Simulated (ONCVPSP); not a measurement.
**An ONCV potential for cobalt, from input to tests**

Do these settings give a usable potential? It is generated, then checked for transferability, scattering, ghosts and hardness.

Method: ONCVPSP 4.0.1.1 (patched build), PBEsol, scalar-relativistic.

### 1 The atom and the settings

The settings as typed:

| Item | Value |
| --- | --- |
| element | cobalt (Co, Z = 27) |
| type | optimised norm-conserving Vanderbilt (ONCV) |
| frozen core | [Ne] |
| valence charge | 17 |
| reference configuration | 3s2 3p6 3d7 4s1 (charge +1) |
| partial waves | 3s+4s: rc 1.05 bohr, ncon 4, nbas 8, qcut 13.2 1/bohr, 2 projectors; 3p: rc 0.80 bohr, ncon 4, nbas 7, qcut 8.9 1/bohr, 2 projectors, debl 2.1 Ha; 3d: rc 1.40 bohr, ncon 4, nbas 9, qcut 11.4 1/bohr, 2 projectors, debl 1.7 Ha |
| local potential | polynomial inside 0.65 bohr (lpopt 5, dvloc0 3 Ha) |
| core correction | Teter function, fcfact 3.25, rcfact 1.75 |

An earlier all-electron run gives the scale for the radii.

All-electron outer shells of the reference configuration (PBEsol, scalar-relativistic, ld1.x):

```tsv
shell	level (eV)	outermost node (bohr)	outermost maximum (bohr)
2p	-778.15	–	0.17
3s	-110.96	0.31	0.67
3p	-74.35	0.28	0.68
3d	-16.99	–	0.66
4s	-12.76	0.96	2.21
4p	-7.42	1.04	2.73
```

### 2 Generating the potential

Co.dat reads:

```
# ATOM AND REFERENCE CONFIGURATION
# atsym  z   nc   nv     iexc    psfile
  Co 27.00    3    4  -116133      upf
#
#   n    l    f
    1    0    2.00
    2    0    2.00
    2    1    6.00
    3    0    2.00
    3    1    6.00
    3    2    7.00
    4    0    1.00
#
# PSEUDOPOTENTIAL AND OPTIMIZATION
# lmax
    2
#
#   l,   rc,      ep,       ncon, nbas, qcut
    0    1.05    0.00    4    8   13.20
    1    0.80    0.00    4    7    8.90
    2    1.40    0.00    4    9   11.40
#
# LOCAL POTENTIAL
# lloc, lpopt,  rc(5),   dvloc0
    4    5    0.65    3.00
#
# VANDERBILT-KLEINMAN-BYLANDER PROJECTORs
# l, nproj, debl
    0    2    2.60
    1    2    2.10
    2    2    1.70
#
# MODEL CORE CHARGE
# icmod, fcfact, rcfact
    3    3.25    1.75
#
# LOG DERIVATIVE ANALYSIS
# epsh1, epsh2, depsh
   -6.00    5.00    0.04
#
# OUTPUT GRID
# rlmax, drl
    6.00    0.01
#
# TEST CONFIGURATIONS
# ncnf
    4
# nvcnf
#   n    l    f
    4
    3    0    2.00
    3    1    6.00
    3    2    7.00
    4    0    2.00
#
    4
    3    0    2.00
    3    1    6.00
    3    2    7.00
    4    0    0.00
#
    4
    3    0    2.00
    3    1    6.00
    3    2    6.00
    4    0    0.00
#
    5
    3    0    2.00
    3    1    6.00
    3    2    6.00
    4    0    2.00
    4    1    1.00
#
```

Run with:

```bash
$ oncvpsp.x < Co.dat > Co.out
```

Output in Co.out (without the consistency checks and plot data):

```text
ONCVPSP  (Optimized Norm-Conservinng Vanderbilt PSeudopotential)
scalar-relativistic version 4.0.1.1, modified

#   n    l    f        energy (Ha)
    1    0    2.00    -2.7909027E+02
    2    0    2.00    -3.3322725E+01
    2    1    6.00    -2.8596605E+01
    3    0    2.00    -4.0778358E+00
    3    1    6.00    -2.7323239E+00
    3    2    7.00    -6.2431928E-01
    4    0    1.00    -4.6887389E-01

Reference configufation results
  iterations    31
  all-electron total energy (Ha)   -1.39156955D+03

Begin loop to  construct optimized pseudo wave functions
and semi-local pseudopoentials for all angular momenta

Calculating optimized projector #   1

 for l=   0

    Fraction of norm inside rc  0.839509
    Optimizing pswf for qcut=  13.18 a_B^-1,  ecut=  86.89 Ha
    Residual kinetic energy error=  1.82D-07 Ha

    Energy error per electron        Cutoff
         Ha          eV             Ha
         0.01000     0.27211       44.86
         0.00100     0.02721       57.01
         0.00010     0.00272       66.97
         0.00001     0.00027       75.13

Calculating optimized projector #   2

 for l=   0

    Fraction of norm inside rc  0.035825
    Optimizing pswf for qcut=  13.18 a_B^-1,  ecut=  86.89 Ha
    Residual kinetic energy error=  6.34D-08 Ha

    Energy error per electron        Cutoff
         Ha          eV             Ha
         0.01000     0.27211       31.99
         0.00100     0.02721       48.02
         0.00010     0.00272       60.97
         0.00001     0.00027       70.85

WARNING wellstate: negative energy specified for n= 4 l=  1
WARNING scattering state with energy  0.25000000
WARNING will be used for the first projector

   Wellstate for l =  1  n =  4
     eigenvalue =   0.2500
     asymptotic potential =   0.7500
     half-point radius =  1.9977

Calculating optimized projector #   1

 for l=   1

    Fraction of norm inside rc  0.537895
    Optimizing pswf for qcut=   8.91 a_B^-1,  ecut=  39.73 Ha
    Residual kinetic energy error=  2.30D-03 Ha

    Energy error per electron        Cutoff
         Ha          eV             Ha
         0.01000     0.27211       27.49
         0.00100     0.02721       99.43
         0.00010     0.00272      213.73
         0.00001     0.00027      249.56

Calculating optimized projector #   2

 for l=   1

    Fraction of norm inside rc  0.050183
    Optimizing pswf for qcut=   8.91 a_B^-1,  ecut=  39.73 Ha
    Residual kinetic energy error=  2.88D-04 Ha

    Energy error per electron        Cutoff
         Ha          eV             Ha
         0.01000     0.27211       22.20
         0.00100     0.02721       30.33
         0.00010     0.00272       90.08
         0.00001     0.00027      283.64

   Wellstate for l =  2  n =  5
     eigenvalue =   1.0757
     asymptotic potential =   1.5757
     half-point radius =  4.2960

Calculating optimized projector #   1

 for l=   2

    Fraction of norm inside rc  0.783081
    Optimizing pswf for qcut=  11.39 a_B^-1,  ecut=  64.83 Ha
    Residual kinetic energy error=  2.71D-06 Ha

    Energy error per electron        Cutoff
         Ha          eV             Ha
         0.01000     0.27211       42.90
         0.00100     0.02721       50.58
         0.00010     0.00272       56.77
         0.00001     0.00027       62.16

Calculating optimized projector #   2

 for l=   2

    Fraction of norm inside rc  0.056733
    Optimizing pswf for qcut=  11.39 a_B^-1,  ecut=  64.83 Ha
    Residual kinetic energy error=  3.42D-06 Ha

    Energy error per electron        Cutoff
         Ha          eV             Ha
         0.01000     0.27211       38.62
         0.00100     0.02721       48.61
         0.00010     0.00272       56.18
         0.00001     0.00027       62.35

Construct Vanderbilt / Kleinmman-Bylander projectors

B matrix Hermiticity error, ll=   0
   1   2    4.2782E-04

  Orthonormal projector coefficients  2.7654E+01  3.1337E+00

B matrix Hermiticity error, ll=   1
   1   2    4.1160E-04

  Orthonormal projector coefficients  1.4612E+01  4.6479E+00

B matrix Hermiticity error, ll=   2
   1   2   -1.3893E-04

  Orthonormal projector coefficients -4.8864E+00 -3.5900E+00

Model core correction analysis
  based on d2Exc/dn_idn_j

d2excae - all-electron derivatives

   -4.231030D-02   -3.937175D-02   -2.912052D-02   -2.495370D-03
   -3.937195D-02   -3.781045D-02   -2.877085D-02   -3.071289D-03
   -2.912092D-02   -2.877107D-02   -2.684490D-02   -9.269893D-03
   -2.494912D-03   -3.070293D-03   -9.264217D-03   -4.715102D-02

d2excps - pseudofunction derivatives with no core correction

   -4.417368D-02   -4.182111D-02   -3.184155D-02   -2.767304D-03
   -4.182122D-02   -3.990436D-02   -3.120597D-02   -3.357566D-03
   -3.184186D-02   -3.120615D-02   -2.834268D-02   -9.307488D-03
   -2.766852D-03   -3.356587D-03   -9.301811D-03   -4.717492D-02

rms 2nd derivative error    1.751436E-03

rmatch, rhocmatch    0.4015   44.4999

Teter function model core charge with specified parameters

d2excps - pseudofunction derivatives with core correction

   -3.783882D-02   -3.598281D-02   -2.885580D-02   -2.276939D-03
   -3.598288D-02   -3.454914D-02   -2.847645D-02   -2.903640D-03
   -2.885594D-02   -2.847652D-02   -2.674452D-02   -9.081748D-03
   -2.276452D-03   -2.902628D-03   -9.076067D-03   -4.713709D-02

rms 2nd derivative error    1.839625E-03

Pseudoatom total energy -143.330502

Diagnostic tests using Vanderbilt-Kleinman-Bylander pseudopotentials
  1 or more projectors used as specified by nproj input data

   l    rcore       rmatch      e in        delta e   norm test  slope test

   0   1.0517462   1.0836795  -4.0778358  -0.0000123   1.0001942   1.0002075
   0   1.0517462   1.0836795  -0.4688739   0.0000116   1.0000912   1.0000785

   1   0.8035295   0.8279264  -2.7323239  -0.0000636   1.0001897   1.0002747
   1   0.8035295   0.8279264   0.2500000   0.0000327   1.0004762   1.0004762

   2   1.4015675   1.4441222  -0.6243193  -0.0000038   1.0001094   1.0001197
   2   1.4015675   1.4441222   1.0756807   0.0000167   1.0002480   1.0002480

 Testing for bound ghosts
   n   l    E NL Schr. Eq   E Basis Diag.   E Cutoff

   1   0       -4.077848       -4.077790    237.75
   2   0       -0.468862       -0.128722    237.75

   2   1       -2.732388       -2.723737    343.16

   3   2       -0.624323       -0.622134    225.71

 Testing for highly-localized positive-energy ghosts
       l    <radius>/rc     E Basis Diag.   E Cutoff

       0        0.801677       21.774683    237.75  WARNING - GHOST(+)

Test configuration 0

   n   l     f        eae           eps        diff
   1   0  2.0000 -279.09026526
   2   0  2.0000  -33.32272460
   2   1  6.0000  -28.59660549
   3   0  2.0000   -4.07783580   -4.07784814   -1.23D-05
   3   1  6.0000   -2.73232393   -2.73238753   -6.36D-05
   3   2  7.0000   -0.62431928   -0.62432311   -3.83D-06
   4   0  1.0000   -0.46887389   -0.46886226    1.16D-05

    Total energies and differences
      AE_ref= -1.39156955D+03  AE_tst= -1.39156955D+03  dif=  0.00D+00
      PS_ref= -1.43330502D+02  PS_tst= -1.43330502D+02  dif=  2.27D-13
      PSP excitation error= -2.27D-13

Test configuration 1

   n   l     f        eae           eps        diff
   1   0  2.0000 -278.76397181
   2   0  2.0000  -33.00363803
   2   1  6.0000  -28.27691133
   3   0  2.0000   -3.75348965   -3.75351789   -2.82D-05
   3   1  6.0000   -2.40746673   -2.40762011   -1.53D-04
   3   2  7.0000   -0.30244096   -0.30212378    3.17D-04
   4   0  2.0000   -0.20173199   -0.20179295   -6.10D-05

    Total energies and differences
      AE_ref= -1.39156955D+03  AE_tst= -1.39190198D+03  dif= -3.32D-01
      PS_ref= -1.43330502D+02  PS_tst= -1.43663000D+02  dif= -3.32D-01
      PSP excitation error=  6.69D-05

Test configuration 2

   n   l     f        eae           eps        diff
   1   0  2.0000 -279.46978424
   2   0  2.0000  -33.69111342
   2   1  6.0000  -28.96592460
   3   0  2.0000   -4.45274465   -4.45283659   -9.19D-05
   3   1  6.0000   -3.10755214   -3.10757506   -2.29D-05
   3   2  7.0000   -0.99352301   -0.99404272   -5.20D-04

    Total energies and differences
      AE_ref= -1.39156955D+03  AE_tst= -1.39095592D+03  dif=  6.14D-01
      PS_ref= -1.43330502D+02  PS_tst= -1.42716913D+02  dif=  6.14D-01
      PSP excitation error=  3.98D-05

Test configuration 3

   n   l     f        eae           eps        diff
   1   0  2.0000 -280.20169538
   2   0  2.0000  -34.44499710
   2   1  6.0000  -29.71778738
   3   0  2.0000   -5.16071009   -5.16034041    3.70D-04
   3   1  6.0000   -3.80682645   -3.80659680    2.30D-04
   3   2  6.0000   -1.65852407   -1.65554526    2.98D-03

    Total energies and differences
      AE_ref= -1.39156955D+03  AE_tst= -1.38963893D+03  dif=  1.93D+00
      PS_ref= -1.43330502D+02  PS_tst= -1.41400636D+02  dif=  1.93D+00
      PSP excitation error=  7.59D-04

Test configuration 4

   n   l     f        eae           eps        diff
   1   0  2.0000 -279.06374479
   2   0  2.0000  -33.33132508
   2   1  6.0000  -28.60191768
   3   0  2.0000   -4.04516874   -4.04397075    1.20D-03
   3   1  6.0000   -2.69214257   -2.69137845    7.64D-04
   3   2  6.0000   -0.55795656   -0.55407575    3.88D-03
   4   0  2.0000   -0.28646570   -0.28671792   -2.52D-04
   4   1  1.0000   -0.09625352   -0.09629179   -3.83D-05

    Total energies and differences
      AE_ref= -1.39156955D+03  AE_tst= -1.39154583D+03  dif=  2.37D-02
      PS_ref= -1.43330502D+02  PS_tst= -1.43308609D+02  dif=  2.19D-02
      PSP excitation error=  1.82D-03
```

Run time: 6.4 s. Hardware: 1 thread of Neoverse-N1, shared host.

The projector energies used in the p channel were -2.732, 0.250 Ha; the program set a typed value aside.

Partial waves on a coarse radial grid (AE all-electron, PS pseudo):

```csv
r (bohr),3p AE,3p PS
0.070,-0.4230,0.0326
0.140,-0.6233,0.1284
0.210,-0.4169,0.2774
0.280,-0.0240,0.4591
0.350,0.3834,0.6484
0.420,0.7211,0.8266
0.490,0.9624,0.9821
0.560,1.1103,1.1024
0.630,1.1798,1.1730
0.700,1.1900,1.1883
0.770,1.1584,1.1582
0.840,1.0993,1.0991
0.910,1.0240,1.0238
0.980,0.9404,0.9403
1.050,0.8543,0.8541
1.120,0.7693,0.7692
1.190,0.6880,0.6879
1.260,0.6119,0.6118
1.330,0.5417,0.5416
1.400,0.4777,0.4776
1.470,0.4199,0.4198
1.540,0.3681,0.3680
1.610,0.3219,0.3219
1.680,0.2810,0.2809
1.750,0.2448,0.2448
1.820,0.2130,0.2130
```

Densities times 4π (e/bohr³); a dash where the program caps the true core:

```csv
r (bohr),pseudo valence,true core,model core
0.070,3.475,–,140.1
0.210,16.58,–,108.8
0.350,37.24,100,64.67
0.490,50.41,10.64,28.58
0.630,46.94,1.04,8.832
0.770,32.06,0.09934,1.675
0.910,18.26,0.00953,0.1351
1.050,9.761,0.000922,7.262e-05
1.190,5.304,9.026e-05,0.002925
1.330,3.025,8.951e-06,0.0003358
1.470,1.809,9.034e-07,8.043e-05
1.610,1.132,1e-07,8.99e-05
1.750,0.7422,0,1.771e-07
```

### 3 The configuration tests of the same run

The tests as a table, with energies relative to 3s2 3p6 3d7 4s1.

```tsv
valence configuration	charge	ΔE all-electron (eV)	error AE − PS (meV)
3s2 3p6 3d7 4s2	0	-9.046	+1.8
3s2 3p6 3d7 4s0	+2	16.698	+1.1
3s2 3p6 3d6 4s0	+3	52.535	+21
3s2 3p6 3d6 4s2 4p1	0	0.645	+50
```

### 4 Does it scatter like the atom?

Taken from the files of the generation run. The phase is arctan(r·R′/R) of the radial function R, unwrapped, with energies in Ha. A pole is an energy at which the radial function vanishes at the test radius. The pseudo phase is shifted by a multiple of π to meet the all-electron one at the reference energy. Levels narrower than the energy grid can be missing from the poles. The last column is the largest difference on the grid between −0.5 and +0.5 Ha.

| channel | radius (bohr) | reference (Ha) | poles AE | poles PS | window around the reference with phases within 0.05 rad (Ha) | largest difference near zero (rad) |
| --- | --- | --- | --- | --- | --- | --- |
| s | 1.06 | -0.47 | -1.99 | -1.99 | the whole range | 0.000 |
| p | 0.81 | -2.73 | 4.52 | 4.52 | the whole range | 0.000 |
| d | 1.42 | -0.62 | 0.09 | 0.09 | the whole range | 0.000 |

Phases (rad) along the scan:

```csv
E (Ha),s AE,s PS,d AE,d PS
-5.96,0.045,0.045,1.305,1.305
-5.40,-0.505,-0.505,1.286,1.286
-4.84,-0.928,-0.928,1.262,1.262
-4.28,-1.181,-1.181,1.232,1.232
-3.72,-1.334,-1.334,1.192,1.192
-3.16,-1.436,-1.436,1.133,1.133
-2.60,-1.509,-1.509,1.040,1.040
-2.04,-1.566,-1.566,0.859,0.859
-1.48,-1.613,-1.613,0.387,0.387
-0.92,-1.655,-1.655,-0.721,-0.721
-0.36,-1.693,-1.693,-1.358,-1.358
0.20,-1.731,-1.731,-1.608,-1.608
0.76,-1.770,-1.770,-1.768,-1.768
1.32,-1.811,-1.811,-1.926,-1.926
1.88,-1.857,-1.858,-2.148,-2.148
2.44,-1.912,-1.912,-2.559,-2.559
3.00,-1.979,-1.979,-3.283,-3.285
3.56,-2.065,-2.066,-3.907,-3.909
4.12,-2.181,-2.182,-4.219,-4.220
4.68,-2.345,-2.348,-4.381,-4.382
```

### 5 Plane-wave cutoff and ghosts

From the same output: the cutoffs (Ha) at which the residual kinetic energy of the hardest occupied pseudo-wave falls to 1 and 0.1 mHa per electron are 99 Ha and 214 Ha.

The program's own ghost test: no bound ghost flagged; GHOST(+) flagged for s at 592.5 eV.

Cutoff (Ha) at which the first wave of each channel reaches a given error (Ha per electron):

```csv
error,s,p,d
1.0e-02,44.9,27.5,42.9
3.2e-03,51.4,33.0,47.1
1.0e-03,57.0,99.4,50.6
3.2e-04,62.5,188.0,53.9
1.0e-04,67.0,213.7,56.8
3.2e-05,71.4,232.0,59.3
1.0e-05,75.1,249.6,62.2
```

### 6 Outcome

| quantity | value |
| --- | --- |
| cutoffs for 1 and 0.1 mHa per electron, occupied waves | 99 Ha and 214 Ha |
| bound ghosts | none found |
| GHOST(+) flags | s at 593 eV |
| largest test error (AE − PS) | +50 meV, for 3s2 3p6 3d6 4s2 4p1 |
| largest phase difference near zero energy, channels read | 0.000 rad |
| rms error of d²Exc/dn², without and with the model core | 1.75 and 1.84 mHa |
| projector energies reset by the program | p: -2.732, 0.250 Ha |

What this shows: The worst unpolarised test, 3s2 3p6 3d6 4s2 4p1, is off by 50 meV on 0.6 eV; by total energies transferability rates as fair. The potential is very hard: the looser tolerance needs 99 Ha. At the looser tolerance the 3p wave is the slowest; 3s needs 57 Ha. It is free of bound ghosts as far as tested. Near zero energy the phases of the channels with partial waves agree within 0.001 rad. The program also flags highly localised states, GHOST(+) (s). These are tests on the free atom; a crystal test is still owed.
